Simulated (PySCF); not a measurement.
# CBr2ClF (SMILES FC(Cl)(Br)Br): levels of theory compared

Wanted: a comparison of 6 runs (HF/STO-3G, HF/3-21G, B3LYP/cc-pVDZ, M06-2X/cc-pVDZ, PBE0/cc-pVDZ, wB97M-V/cc-pVDZ) of CBr2ClF. The job is set up through a Python script.

The results are computed with PySCF 2.14.0.

13 further runs of the same task are left out: 9 that didn't finish, 4 set aside as unsound or not needed.

## 1. The molecule

The species is CBr2ClF (5 atoms), meant as a singlet with charge 0. As SMILES, `FC(Cl)(Br)Br`. The C2–Br4 distance was set to 4.260 Å, away from the relaxed value. At this shape a bond of the SMILES string is far longer than usual.

Bond lengths: F1–C2 1.331 Å, C2–Cl3 1.752 Å, C2–Br5 1.936 Å. Angles: F1–C2–Cl3 108.8°, F1–C2–Br5 108.2°, Cl3–C2–Br5 110.5°.

## 2. A single-point energy at HF/STO-3G (run 1)

input.xyz reads:

```xyz
5
CBr2ClF
F      2.247323     0.262803     2.110045
C      1.102623     0.903903     1.885145
Cl     0.084523     0.759303     3.304045
Br    -0.781900    -0.877000    -1.494500
Br     1.509123     2.762903     1.527545
```

calc.py reads:

```python
from pyscf import gto, scf

mol = gto.M(
    atom='input.xyz',
    verbose=3,
    basis='sto-3g',
    max_memory=1860,
    spin=0,
    charge=0,
)

myscf = scf.RHF(mol)
myscf.conv_tol = 1e-10
myscf.kernel()
if not myscf.converged:
    myscf = myscf.newton().run(myscf.mo_coeff, myscf.mo_occ)

e_final = myscf.e_tot
print('E(%s) = %.9f' % ('HF', e_final))
```

Command:

```bash
$ OMP_NUM_THREADS=1 python calc.py
```

The log of the run:

```text
converged SCF energy = -5679.08090899668
E(HF) = -5679.080908997
```

It took 0.97 s on 1 thread of Intel Xeon Platinum 8488C (Sapphire Rapids), shared host; peak memory 0.11 GiB.

## 3. The energy at HF/3-21G (run 2)

input.py reads:

```python
from pyscf import gto, scf

system = gto.M(
    atom='''
F    2.247323   0.262803   2.110045
C    1.102623   0.903903   1.885145
Cl   0.084523   0.759303   3.304045
Br  -0.781900  -0.877000  -1.494500
Br   1.509123   2.762903   1.527545
''',
    verbose=3,
    basis='3-21g',
    max_memory=1860,
    spin=0,
)

mf = scf.RHF(system)
mf.conv_tol = 1e-10
mf.kernel()
if not mf.converged:
    mf = mf.newton().run(mf.mo_coeff, mf.mo_occ)

energy = mf.e_tot
print(f'total energy: {energy:.8f} hartree')
```

Command:

```bash
$ OMP_NUM_THREADS=1 python input.py
```

The log of the run:

```text
converged SCF energy = -5713.69227270747
total energy: -5713.69227271 hartree
```

Wall time 1.2 s (1 thread of Intel Xeon Platinum 8488C (Sapphire Rapids), shared host); peak memory 0.13 GiB.

Runs 3 to 5 aren't shown in full; the table further down has their settings and results.

## 4. The energy at wB97M-V/cc-pVDZ (run 6)

input.xyz is that of step 2.

job.py reads:

```python
from pyscf import gto, dft

mol = gto.M(
    atom='input.xyz',
    verbose=3,
    spin=0,
    max_memory=1860,
    basis='cc-pvdz',
)

mf = dft.RKS(mol, xc='wb97m-v')
mf.conv_tol = 1e-10
mf.nlcgrids.level = 1
mf.grids.level = 5
mf.kernel()
if not mf.converged:
    mf = mf.newton().run(mf.mo_coeff, mf.mo_occ)

e_tot = mf.e_tot
print('Final energy', e_tot)
```

Command:

```bash
$ OMP_NUM_THREADS=1 python job.py
```

The log of the run:

```text
converged SCF energy = -5745.87946146012
Final energy -5745.879461460116
```

Wall time 2.5 min (1 thread of Intel Xeon Platinum 8488C (Sapphire Rapids), shared host); peak memory 0.56 GiB.

## 5. All runs side by side

```
run            level  integration grid  nlc grid   energy (Eh)  dipole moment (D)  HOMO energy (eV)  LUMO energy (eV)  wall time
  1        HF/STO-3G                 –         –  -5679.080909               3.49             -5.09             -1.51     0.97 s
  2         HF/3-21G                 –         –  -5713.692273               6.45             -8.07             -4.18      1.2 s
  3    B3LYP/cc-pVDZ                 5         –  -5746.327380               5.71             -6.97             -6.18       37 s
  4   M06-2X/cc-pVDZ                 5         –  -5746.255589               6.57             -7.97             -5.79       68 s
  5     PBE0/cc-pVDZ                 5         –  -5745.366228               5.87             -7.28             -6.18       61 s
  6  wB97M-V/cc-pVDZ                 5         1  -5745.879461               6.81             -8.55             -4.76    2.5 min
```

## 6. Summary of results

```
            quantity           value
 run 6: total energy  -5745.87946 Eh
run 6: dipole moment          6.81 D
  run 6: HOMO energy        -8.55 eV
  run 6: LUMO energy        -4.76 eV
run 6: HOMO–LUMO gap         3.79 eV
```

What this shows: The dipole moment (its size) runs from 3.49 D (HF/STO-3G) to 6.81 D (wB97M-V/cc-pVDZ). The two ends differ in method and basis. The HOMO–LUMO gap runs from 0.79 eV (B3LYP/cc-pVDZ) to 3.90 eV (HF/3-21G). Totals of different functionals can't be ranked against each other. In run 1 the basis is minimal, so the values are rough. In runs 1, 2, 3, 4, 5, 6 a closed-shell determinant meets a far-stretched bond, which it describes badly. All runs together took 5.3 min, the longest 2.5 min.
